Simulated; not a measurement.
# CsH (rocksalt type): optics runs under varied settings, part 2 of 2

Which of these optics inputs for CsH (rocksalt type) end well? Each is run as it stands.

Plane waves, PAW; the settings change from run to run, as each input shows; no spin-orbit coupling unless a run is so named. The steps go on from the part before.

## 4. Run 3

input.yaml reads:

```yaml
crystal:
  lattice:
    - [0.0, 3.1892664561, 3.1892664561]
    - [3.1892664561, 0.0, 3.1892664561]
    - [3.1892664561, 3.1892664561, 0.0]
  atoms:
    - { symbol: Cs, position: [0.0, 0.0, 0.0] }
    - { symbol: H, position: [0.5, 0.5, 0.5] }
kpoints:
  mp_grid: { grid: [6, 6, 6] }
hamiltonian:
  xc: r2scan
scf:
  occupations: { method: fixed }
output:
  optics:
    e_range: [2, 15]
    de: 0.1
    sigma: 0.03
    scissors: 1.0
    scheme: gaussian
    bands: { spectra_wanted_up_to: 15 }
```

Started as:

```bash
$ dft run input.yaml --threads 4 --pin off --max-ram 3686MiB --backend cpu --events-out ev --progress --plain --runs-dir out
```

Standard output:

```text
Warning: RAYON_NUM_THREADS=4 ignored (pool sized by the plan → 4); use --threads N
Engine: dft, aarch64-unknown-linux-gnu
Pseudopotentials: kind: paw
Pseudopotential: Cs, paw, valence charge 9, recommended cutoff 500 eV (meta_gga), Cs.paw
Pseudopotential: H, paw, valence charge 1, recommended cutoff 500 eV (meta_gga), H.paw
Functional definition: r2SCAN
  parameter k0 = 0.174
  parameter k1 = 0.065
  parameter a1 = 4.9479
  exchange = r2scan_x(k0 = k0, k1 = k1, a1 = a1)
  correlation = r2scan_c
Crystal: 2 atoms, lattice volume = 64.879 Å³
Basis set: ecut = 500 eV, 1639 PW (Γ), exchange–correlation on 144×144×144 points (64 copies of the dense FFT grid, shifted against one another)
Bands: 9, of which v1, the nominal top of the filled ones, is band 5 counted from 1 (4 counted from 0)
Symmetry: 48 space group operations
Space group: Fm-3m (ITA 225), of the structure as read, at distance tolerance 4.0e-5 Å
k-points: 16 of 216
Non-local potential: Cs, projectors of the file, l = 0: 3, l = 1: 2, l = 2: 2, l = 3: 2
Non-local potential: H, projectors of the file, l = 0: 2, l = 1: 1
PAW form: soft (Blöchl's): semilocal exchange-correlation on the pseudo side does not see the compensation charge
PAW frozen core: Cs, regenerated for the run's functional (the file was generated under x = pbe(κ = 0.804, μ = 0.2195149727645171), c = pbe(β = 0.06672455060314922))
PAW one-centre angular grid: Cs, 302 points (default); XC on 160 Gauss nodes
PAW one-centre angular grid: H, 302 points (default); XC on 160 Gauss nodes
Initial density: superposition of atomic densities (neutral atoms: chi_scale 0, normalization atom), corrected by the library's trained network
Initial wavefunctions: pseudopotential atomic-orbital guess
Functional: x = r2scan, c = r2scan; τ floored in thin density (d = 2e-4 eV/Å³)
SCF iter   1: F=—  HF=-5702.386743 eV  |F-HF|=—  |Δ(HF+E_count)|=         —  Δρ=3.45e-3  dr2=1.09e-2  dr2_τ=7.10e-4  ethr=1.77e-3  ⟨swp⟩=4.9  Hψ=948  notcnv=0  defer=28
preconditioner: auto → none  [insulator: Δε(μ)=2.767 eV  Ē_g=12.088 eV  n_scr=14 (ndim 8)  ℏωp=13.0 eV  f_vac=0.020  ε∞_Penn≈2.2]
SCF iter   2: F=—  HF=-5702.390509 eV  |F-HF|=—  |Δ(HF+E_count)|=   3.77e-3  Δρ=9.78e-4  dr2=3.93e-4  dr2_τ=7.78e-5  ethr=1.09e-4  ⟨swp⟩=2.5  Hψ=384  notcnv=0  defer=28
SCF iter   3: F=—  HF=-5702.390629 eV  |F-HF|=—  |Δ(HF+E_count)|=   1.20e-4  Δρ=3.78e-4  dr2=4.31e-5  dr2_τ=8.98e-6  ethr=3.93e-6  ⟨swp⟩=2.0  Hψ=256  notcnv=0  defer=28
SCF iter   4: F=—  HF=-5702.390678 eV  |F-HF|=—  |Δ(HF+E_count)|=   4.85e-5  Δρ=4.29e-5  dr2=5.73e-7  dr2_τ=3.80e-8  ethr=4.31e-7  ⟨swp⟩=2.8  Hψ=260  notcnv=0  defer=28
SCF iter   5: F=—  HF=-5702.390678 eV  |F-HF|=—  |Δ(HF+E_count)|=   5.31e-7  Δρ=6.40e-6  dr2=1.37e-8  dr2_τ=1.64e-9  ethr=5.73e-9  ⟨swp⟩=2.2  Hψ=224  notcnv=0  defer=4
SCF iter   6: F=—  HF=-5702.390678 eV  |F-HF|=—  |Δ(HF+E_count)|=   3.64e-8  Δρ=1.46e-6  dr2=4.69e-10  dr2_τ=1.42e-10  ethr=1.37e-10  ⟨swp⟩=2.0  Hψ=224  notcnv=0  defer=4
SCF iter   7: F=—  HF=-5702.390678 eV  |F-HF|=—  |Δ(HF+E_count)|=   3.34e-9  Δρ=2.84e-7  dr2=3.15e-11  dr2_τ=5.14e-12  ethr=4.69e-12  ⟨swp⟩=2.0  Hψ=224  notcnv=0  defer=4
SCF iter   8: F=-5702.390678 eV  HF=-5702.390678 eV  |F-HF|=3.64e-12  |Δ(HF+E_count)|=  9.28e-11  Δρ=4.12e-8  dr2=5.33e-13  dr2_τ=8.09e-14  ethr=1.00e-12  ⟨swp⟩=5.6  Hψ=770  notcnv=0
SCF 1 converged in 8 iterations: F = -5702.390678 eV  dr2 = 5.33e-13
NSCF: frozen V_eff on 16 k-points
Optics k sum: 0 of 16 k-points
[...]
NSCF: frozen V_eff on 1 k-points
NSCF: frozen V_eff on 1 k-points
output.optics: what the bands over the 23 summed would add to eps1, eps2 and the energy-loss function is held between a lower and an upper bound (6 Lanczos steps). eps1, eps2 and their loss function (loss_summed_bands) are given on every row as the summed bands alone make them. Along an axis, on a row where the two bounds hold the loss function to about 1 % of the greater of itself and 0.5 % of |1/eps|, its cell (loss_completed) is given, with the completed eps1 and eps2 that it is formed of (a cell that is left empty reads nan in the table and null in the record). The two bounds hold it so along every axis on all 131 rows up to 15.000 eV. The run works to bound the rows up to 15.000 eV and no higher ones: a peak of the loss function over that energy may be left empty with no warning. To have the run work for it, set output.optics.bands.spectra_wanted_up_to to a higher energy. perfect_screening_sum, loss_f_sum_n_eff and, beside carriers, perfect_screening_limit are those of loss_summed_bands: over the bounded function the two sums would run over rows that are not all bounded, and lack what the bands left out lay past the top of the energy grid. Bounded is said of the bands left out alone, which are those that the basis at basis.ecutwfc holds: it says nothing of that cutoff, of the k-point mesh, of what the sum inside its cells errs by (eps2_relative_error), of the factors of all_electron_strengths, nor of how far the SCF is converged. The bands left out are taken at the k-points, and what their mean over the points' cells stands off that by is in neither bound: the run's estimate of it, which the test of a row counts in, is 0.02 % of |eps| at the most among the values given; where the mean stood off by over 0.5 % the points' spread read 0.1 to 3 times that
SCF converged after 8 iterations
Free energy (F): -5702.390678 eV
Harris-Foulkes:  -5702.390678 eV  (|F-HF|=3.64e-12)
Internal energy: -5702.390678 eV  (E = F + TS)
E sigma→0 (E₀):  -5702.390678 eV
Fermi energy:    3.047593 eV
--- Per-component energies (eV) ---
  E_band       = -65.637198
  E_kinetic    = 155.546332
  E_local      = -264.869952  (includes V_loc(G=0)·N_el)
  E_nonlocal   = 30.524008
  E_hartree    = 88.395948
  E_xc         = -171.830114
  E_vxc        = -150.523918  (∫ρ·V_xc dr)
  E_paw        = -5093.699064  (= ΣΔE_a)
  E_vpaw       = -20.289752  (= ΣTr[D̂ρ^β])
  E_aug_tail   = -0.000366  (compensation charges beyond the density's cutoff)
  E_vtau       = 7.184549  (kinetic-family band-sum trace: ∫τ·v_τ [+ j·A + Jᵃ·Aᵃ] dr)
  E_ewald      = -446.507350
  E_core_change = 0.049879  (= ΣΔE_core)
  E_smearing   = -0.000000  (= −TS)
  E_closure    = 0.000000  (closes the sum)
  Σ components = -5702.390678   (vs F -5702.390678, Δ=0.00e0)
--- Band table (eV; the first three rows and the last of 16) ---
  k-point 0: bands = ["-18.9999", "-5.1016", "-5.1016", "-5.1016", "1.4147", "8.7515", "8.7515", "8.7515", "9.3943"]
  k-point 1: bands = ["-18.9799", "-5.3340", "-5.1249", "-5.1249", "1.8055", "7.8211", "8.8983", "8.8983", "9.2071"]
  k-point 2: bands = ["-18.9395", "-5.7476", "-5.1708", "-5.1708", "2.5971", "6.3898", "8.5628", "8.5628", "9.7835"]
  k-point 15: bands = ["-18.8932", "-5.7032", "-5.4854", "-5.4036", "2.2202", "7.0652", "8.2693", "9.2383", "11.9705"]
```

It took 7.4 s on 4 threads of Arm Neoverse V1, shared host; peak memory 0.7 GiB.

optics.tsv begins:

```
# eps_inf(xx yy zz) = 2.728016 2.728016 2.728016
# eps_inf_bands = all
# eps_inf_summed_bands(xx yy zz) = 2.708410 2.708410 2.708410
# eps_inf_completed(xx yy zz) = 2.728016 2.728016 2.728016
# eps2_relative_error = 0.0059
# eps_inf_relative_error = 0.0047
# f_sum_n_eff(xx yy zz) = 10.052839 10.052839 10.052839 of n_electrons = 10.000000
# n_bands = 23
# n_bands_set_by = photon_energy
# valid_up_to_ev = 18.410144
# least_direct_gap_ev = 2.681848e0 at k(fractional) = 0.000000 0.000000 -0.500000, k_point = 3, channel = 0, bands = 4 5 (counted from 0)
```

The dielectric function from optics.tsv (isotropic), one row in 8 (narrow peaks fall between the rows):

```tsv
E (eV)	ε₂ xx	ε₁ xx
3.40	0.00	3.34
4.20	0.88	3.62
5.00	1.58	3.57
5.80	0.71	2.87
6.60	2.54	1.98
7.40	2.82	2.43
8.20	0.94	1.10
9.00	1.14	1.37
9.80	0.96	1.35
10.60	0.76	1.57
11.40	0.49	1.94
12.20	0.93	3.03
13.00	3.38	3.85
13.80	1.83	1.79
14.60	2.12	-0.07
```

Tallest peaks of ε₂: 5.3 at 6.30 eV, 4.3 at 7.70 eV, 4.9 at 13.20 eV.

## 5. Run 4

Edit input.yaml of step 4 so:

```diff
@@ -17,6 +17,6 @@
     e_range: [2, 15]
-    de: 0.1
-    sigma: 0.03
-    scissors: 1.0
-    scheme: gaussian
-    bands: { spectra_wanted_up_to: 15 }
+    de: 0.05
+    sigma: 0.25
+    scissors: 0.3
+    scheme: fermi_dirac
+    bands: auto
```

Started as:

```bash
$ dft run input.yaml --threads 4 --pin off --max-ram 3686MiB --backend cpu --events-out ev --progress --plain --runs-dir out
```

Standard output:

```text
Warning: RAYON_NUM_THREADS=4 ignored (pool sized by the plan → 4); use --threads N
[... 10 set-up lines as earlier in the session ...]
Crystal: 2 atoms, lattice volume = 64.879 Å³
Basis set: ecut = 500 eV, 1639 PW (Γ), exchange–correlation on 144×144×144 points (64 copies of the dense FFT grid, shifted against one another)
Bands: 9, of which v1, the nominal top of the filled ones, is band 5 counted from 1 (4 counted from 0)
[... 2 set-up lines as earlier in the session ...]
k-points: 16 of 216
[... 9 set-up lines as earlier in the session ...]
SCF iter   1: F=—  HF=-5702.386743 eV  |F-HF|=—  |Δ(HF+E_count)|=         —  Δρ=3.45e-3  dr2=1.09e-2  dr2_τ=7.10e-4  ethr=1.77e-3  ⟨swp⟩=4.9  Hψ=948  notcnv=0  defer=28
preconditioner: auto → none  [insulator: Δε(μ)=2.767 eV  Ē_g=12.088 eV  n_scr=14 (ndim 8)  ℏωp=13.0 eV  f_vac=0.020  ε∞_Penn≈2.2]
SCF iter   2: F=—  HF=-5702.390509 eV  |F-HF|=—  |Δ(HF+E_count)|=   3.77e-3  Δρ=9.78e-4  dr2=3.93e-4  dr2_τ=7.78e-5  ethr=1.09e-4  ⟨swp⟩=2.5  Hψ=384  notcnv=0  defer=28
SCF iter   3: F=—  HF=-5702.390629 eV  |F-HF|=—  |Δ(HF+E_count)|=   1.20e-4  Δρ=3.78e-4  dr2=4.31e-5  dr2_τ=8.98e-6  ethr=3.93e-6  ⟨swp⟩=2.0  Hψ=256  notcnv=0  defer=28
SCF iter   4: F=—  HF=-5702.390678 eV  |F-HF|=—  |Δ(HF+E_count)|=   4.85e-5  Δρ=4.29e-5  dr2=5.73e-7  dr2_τ=3.80e-8  ethr=4.31e-7  ⟨swp⟩=2.8  Hψ=260  notcnv=0  defer=28
SCF iter   5: F=—  HF=-5702.390678 eV  |F-HF|=—  |Δ(HF+E_count)|=   5.31e-7  Δρ=6.40e-6  dr2=1.37e-8  dr2_τ=1.64e-9  ethr=5.73e-9  ⟨swp⟩=2.2  Hψ=224  notcnv=0  defer=4
SCF iter   6: F=—  HF=-5702.390678 eV  |F-HF|=—  |Δ(HF+E_count)|=   3.64e-8  Δρ=1.46e-6  dr2=4.69e-10  dr2_τ=1.42e-10  ethr=1.37e-10  ⟨swp⟩=2.0  Hψ=224  notcnv=0  defer=4
SCF iter   7: F=—  HF=-5702.390678 eV  |F-HF|=—  |Δ(HF+E_count)|=   3.34e-9  Δρ=2.84e-7  dr2=3.15e-11  dr2_τ=5.14e-12  ethr=4.69e-12  ⟨swp⟩=2.0  Hψ=224  notcnv=0  defer=4
SCF iter   8: F=-5702.390678 eV  HF=-5702.390678 eV  |F-HF|=3.64e-12  |Δ(HF+E_count)|=  9.28e-11  Δρ=4.12e-8  dr2=5.33e-13  dr2_τ=8.09e-14  ethr=1.00e-12  ⟨swp⟩=5.6  Hψ=770  notcnv=0
SCF 1 converged in 8 iterations: F = -5702.390678 eV  dr2 = 5.33e-13
NSCF: frozen V_eff on 16 k-points
Optics k sum: 0 of 16 k-points
[...]
NSCF: frozen V_eff on 16 k-points
Optics k sum: 0 of 16 k-points
[...]
NSCF: frozen V_eff on 1 k-points
NSCF: frozen V_eff on 1 k-points
output.optics: what the bands over the 35 summed would add to eps1, eps2 and the energy-loss function is held between a lower and an upper bound (6 Lanczos steps). eps1, eps2 and their loss function (loss_summed_bands) are given on every row as the summed bands alone make them. Along an axis, on a row where the two bounds hold the loss function to about 1 % of the greater of itself and 0.5 % of |1/eps|, its cell (loss_completed) is given, with the completed eps1 and eps2 that it is formed of (a cell that is left empty reads nan in the table and null in the record). The two bounds hold it so along every axis on all 261 rows up to 15.000 eV. Under auto the run first worked up to 18.952 eV and, since the loss function's greatest value, with its upper flank down to half of it, did not stand under that energy, then up to 23.650 eV. The run works to bound the rows up to 23.650 eV and no higher ones: a peak of the loss function over that energy may be left empty with no warning. To have the run work for it, set output.optics.bands.spectra_wanted_up_to to a higher energy. To bound the rows up to 23.650 eV, whichever of them the table shows (the first pass's bands fell short of that, or broke a premise of the two bounds), the run solved the spectra's band pass at 31 and 35 bands: the last count reaches them. perfect_screening_sum, loss_f_sum_n_eff and, beside carriers, perfect_screening_limit are those of loss_summed_bands: over the bounded function the two sums would run over rows that are not all bounded, and lack what the bands left out lay past the top of the energy grid. Bounded is said of the bands left out alone, which are those that the basis at basis.ecutwfc holds: it says nothing of that cutoff, of the k-point mesh, of what the sum inside its cells errs by (eps2_relative_error), of the factors of all_electron_strengths, nor of how far the SCF is converged. The bands left out are taken at the k-points, and what their mean over the points' cells stands off that by is in neither bound: the run's estimate of it, which the test of a row counts in, is 0.00 % of |eps| at the most among the values given; where the mean stood off by over 0.5 % the points' spread read 0.1 to 3 times that
SCF converged after 8 iterations
Free energy (F): -5702.390678 eV
Harris-Foulkes:  -5702.390678 eV  (|F-HF|=3.64e-12)
Internal energy: -5702.390678 eV  (E = F + TS)
E sigma→0 (E₀):  -5702.390678 eV
Fermi energy:    3.047593 eV
--- Per-component energies (eV) ---
  E_band       = -65.637198
  E_kinetic    = 155.546332
  E_local      = -264.869952  (includes V_loc(G=0)·N_el)
  E_nonlocal   = 30.524008
  E_hartree    = 88.395948
  E_xc         = -171.830114
  E_vxc        = -150.523918  (∫ρ·V_xc dr)
  E_paw        = -5093.699064  (= ΣΔE_a)
  E_vpaw       = -20.289752  (= ΣTr[D̂ρ^β])
  E_aug_tail   = -0.000366  (compensation charges beyond the density's cutoff)
  E_vtau       = 7.184549  (kinetic-family band-sum trace: ∫τ·v_τ [+ j·A + Jᵃ·Aᵃ] dr)
  E_ewald      = -446.507350
  E_core_change = 0.049879  (= ΣΔE_core)
  E_smearing   = -0.000000  (= −TS)
  E_closure    = 0.000000  (closes the sum)
  Σ components = -5702.390678   (vs F -5702.390678, Δ=0.00e0)
--- Band table (eV; the first three rows and the last of 16) ---
  k-point 0: bands = ["-18.9999", "-5.1016", "-5.1016", "-5.1016", "1.4147", "8.7515", "8.7515", "8.7515", "9.3943"]
  k-point 1: bands = ["-18.9799", "-5.3340", "-5.1249", "-5.1249", "1.8055", "7.8211", "8.8983", "8.8983", "9.2071"]
  k-point 2: bands = ["-18.9395", "-5.7476", "-5.1708", "-5.1708", "2.5971", "6.3898", "8.5628", "8.5628", "9.7835"]
  k-point 15: bands = ["-18.8932", "-5.7032", "-5.4854", "-5.4036", "2.2202", "7.0652", "8.2693", "9.2383", "11.9705"]
```

It took 12 s on 4 threads of Arm Neoverse V1, shared host; peak memory 0.64 GiB.

From the head of optics.tsv:

```
# eps_inf(xx yy zz) = 2.896935 2.896935 2.896935
# eps_inf_bands = all
# eps_inf_summed_bands(xx yy zz) = 2.891683 2.891683 2.891683
# eps_inf_completed(xx yy zz) = 2.896935 2.896935 2.896935
# eps2_relative_error = 0.0017
# eps_inf_relative_error = 0.0038
# f_sum_n_eff(xx yy zz) = 10.658242 10.658242 10.658242 of n_electrons = 10.000000
# n_bands = 35
# n_bands_set_by = photon_energy
# valid_up_to_ev = 24.499026
# least_direct_gap_ev = 2.681848e0 at k(fractional) = 0.000000 0.000000 -0.500000, k_point = 3, channel = 0, bands = 4 5 (counted from 0)
```

The dielectric function from optics.tsv (isotropic), one row in 17 (narrow peaks fall between the rows):

```tsv
E (eV)	ε₂ xx	ε₁ xx
2.00	0.01	3.14
2.85	0.25	3.57
3.70	0.99	3.64
4.55	1.43	3.19
5.40	1.81	3.38
6.25	2.30	2.37
7.10	2.22	1.34
7.95	1.36	1.26
8.80	1.01	1.36
9.65	0.74	1.59
10.50	0.55	1.98
11.35	0.86	2.85
12.20	2.46	2.95
13.05	2.62	1.62
13.90	2.61	0.81
14.75	2.13	0.48
```

Tallest peaks of ε₂: 2.4 at 6.80 eV, 2.9 at 12.55 eV, 2.8 at 13.60 eV.

## 6. Summary

This closing draws on all 2 parts.

```tsv
run	settings	ended	result	fault	time
1	r2SCAN, 4×4×4, gaussian width 5 eV, scissors 1.5 eV	converged	ε∞ 2.88; tallest peak of ε₂: no peak (range ends at 6.0 eV)	a broadening of 5 eV washes out every line	3.3 s
2	LDA, 6×6×6, fermi-dirac width 0.25 eV, scissors 1.5 eV	converged	ε∞ 3.02; tallest peak of ε₂: 2.9 at 12.90 eV		4 s
3	r2SCAN, 6×6×6, gaussian width 0.03 eV, scissors 1 eV	converged	ε∞ 2.73; tallest peak of ε₂: 5.3 at 6.30 eV (peaks narrower than the grid or mesh resolves)		7.4 s
4	r2SCAN, 6×6×6, fermi-dirac width 0.25 eV, scissors 0.3 eV	converged	ε∞ 2.90; tallest peak of ε₂: 2.9 at 12.55 eV		12 s
```

In words: 4 converged. Among the runs without a faulty setting ε∞ spans 2.73 (r2SCAN, scissors 1 eV) to 3.02 (LDA, scissors 1.5 eV); the bands summed and other settings may differ too, as the inputs show. These numbers test the settings; they aren't properties of the solid.
